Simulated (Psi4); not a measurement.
# ClGa (SMILES [Cl][Ga]): EOM-CCSD/def2-SVP

Wanted: the vertical excitations of ClGa. 

The results are computed with Psi4 1.11.

**1. The structure to begin with**

The species is ClGa (2 atoms), typed as a singlet with charge 0. SMILES: `[Cl][Ga]`. The start is not the relaxed shape.

Bond lengths: Cl1–Ga2 2.159 Å.

**2. The vertical excitations at EOM-CCSD/def2-SVP**

File input.dat:

```
memory 1600 MB

molecule {
  0 1
  Cl    -0.034877    -0.002113     0.016177
  Ga    -0.003839    -0.009052     2.175360
  symmetry c1
}

set basis def2-SVP
set scf_type pk
set roots_per_irrep [2]

properties('eom-ccsd', properties=['oscillator_strength'])
```

Command:

```sh
$ psi4 input.dat output.dat -n 1
```

output.dat:

```text
Psi4 1.11 release

   => Loading Basis Set <=

    Name: DEF2-SVP
    Role: ORBITAL
    Keyword: BASIS

         ---------------------------------------------------------
                                   SCF
                              RHF Reference
                        1 Threads,   1525 MiB Core
         ---------------------------------------------------------

  ==> Geometry <==

    Molecular point group: c1
    Full point group: C_inf_v

    Geometry (in Angstrom), charge = 0, multiplicity = 1:

       Center              X                  Y                   Z               Mass
    ------------   -----------------  -----------------  -----------------  -----------------
         CL           0.000000000000     0.000000000000    -1.432599186094    34.968852682000
         GA          -0.000000000000     0.000000000000     0.726818034976    68.925573500000

[... 84 lines left out ...]
   @RHF iter   5: -2382.42480446352693   -3.20391e-04   8.65252e-05 DIIS
[... 7 lines left out ...]
   @RHF iter  13: -2382.42482907768408   -1.36424e-12   5.89680e-11 DIIS
[... 51 lines left out ...]
 Dipole X            :          0.0000000            0.0000000            0.0000000
[... 98 lines left out ...]
	Two-electron energy          =   1066.31316661369897
[... 82 lines left out ...]
    MP2 correlation energy                    =   -0.367046185021415
[... 100 lines left out ...]
EOM CCSD R0 for root 0 =  -0.00000000000
[... 55 lines left out ...]
	Convergence       = 1.0e-04
[... 320 lines left out ...]
	Dipole Strength          0.00000000
[... 21 lines left out ...]
	Rotational Strength (au)                  0.01201578
	Rotational Strength (10^-40 esu^2 cm^2)   5.66475965

	                   Ground State -> Excited State Transitions

	                   Excitation Energy          OS       RS        RS     Einstein A
	State   (eV)    (cm^-1)    (nm)     (au)              (l,au)   (v,au)     (s^-1)
	 1  A   4.984   40200.4   248.8   0.183167   0.1607  -0.0004  -0.0007  1.732641E+08
	 2  A   4.984   40200.4   248.8   0.183167   0.1607   0.0004   0.0007  1.732641E+08

	                   Excited State -> Excited State Transitions

	                        Excitation Energy          OS       RS        RS     Einstein A
	Transition   (eV)    (cm^-1)    (nm)     (au)              (l,au)   (v,au)     (s^-1)
	  1A->2A   0.000       0.0 10871475362362910.0   0.000000   0.0000   0.0000   0.0120  0.000000E+00

    Psi4 run time: 0:00:11.78
```

Wall time 13 s (1 thread of AMD EPYC 9R45 (Zen 5), shared host); peak memory 0.54 GiB.

The roots found:

```tsv
excited state	energy (eV)	strength
1	4.984	0.1607
2	4.984	0.1607
```

**3. Results**

Level: EOM-CCSD/def2-SVP.

```
                             quantity           value
    ground-state or mean-field energy  -2382.79268 Eh
  HOMO energy (Hartree–Fock orbitals)        -9.35 eV
  LUMO energy (Hartree–Fock orbitals)         1.15 eV
HOMO–LUMO gap (Hartree–Fock orbitals)        10.49 eV
                        T1 diagnostic           0.008
             lowest excitation energy         4.98 eV
```

The brightest of the 2 transitions from the ground state lies at 4.98 eV (249 nm, f = 0.321, degenerate roots summed).
